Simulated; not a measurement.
# BeNi: the cost of one run

Program: an electronic-structure code. Level of theory: DFT PBE, scalar-relativistic, plane waves, PAW. These are calculated values, not measurements.

3 further runs of the same task are left out: 1 that didn't finish, 2 set aside as unsound or not needed.

## 1. The system as given

Symmetry: Pm-3m, No. 221, cubic system. The conventional cell has a = 2.611 Å, b = 2.611 Å, c = 2.611 Å, α = 90.00°, β = 90.00°, γ = 90.00°. Around Be (site symmetry m-3m) lie 8 Ni at 2.26 Å. Ni (site symmetry m-3m) has 8 Be at 2.26 Å as nearest neighbours.

Coordinates:

```xyz
2
Lattice="2.6111 0.0000 0.0000 0.0000 2.6111 0.0000 0.0000 0.0000 2.6111" Properties=species:S:1:pos:R:3 pbc="T T T"
Be    0.0000    0.0000    0.0000
Ni    1.3056    1.3056    1.3056
```

It goes back to an entry of the Materials Project, which need not be the stable form.

This cell was relaxed beforehand with the same method: volume 8.90 Å³/atom, gap on the mesh none (metal).

## 2. Zero of energy

Reference values: F = -5933.4226 eV; pressure 0.01 GPa; largest force 0.000 eV/Å; gap on the mesh none (metal). It was computed beforehand with the settings of the runs below.

## 3. The disturbance

All atoms moved at random, sigma 0.02 Å a component. Displacements in the unstrained cell, with the mean shift removed:

```tsv
atom	ux (Å)	uy (Å)	uz (Å)
Be1	0.012	0.002	-0.005
Ni2	-0.012	-0.002	0.005
```

## 4. The disturbed cell, one point

Input file input.yaml:

```yaml
crystal:
  lattice:
    - [2.6111138013, 0.0, 0.0]
    - [0.0, 2.6111138013, 0.0]
    - [0.0, 0.0, 2.6111138013]
  atoms:
    - { symbol: Be, position: [0.0045345777, 0.0008218079, -0.0018470306] }
    - { symbol: Ni, position: [0.4954654223, 0.4991781921, 0.5018470306] }
basis:
  ecutwfc: 420
kpoints:
  mp_grid: { grid: [14, 14, 14] }
hamiltonian:
  xc: pbe
scf:
  occupations: { method: gaussian, width: 0.15 }
output:
  forces: true
  stress: true
  eigenvalues: true
  write_density: true
  write_potential: true
  elf: true
  volumetric_format: npy
```

Command:

```sh
dft run input.yaml --threads 1 --pin off --max-ram 2560MiB --backend cpu --events-out ev --progress --plain --runs-dir out
```

Q: Estimate wall time and peak memory on 1 thread of Arm Neoverse V1, shared host.

About 48 s, with a peak of 0.67 GiB.
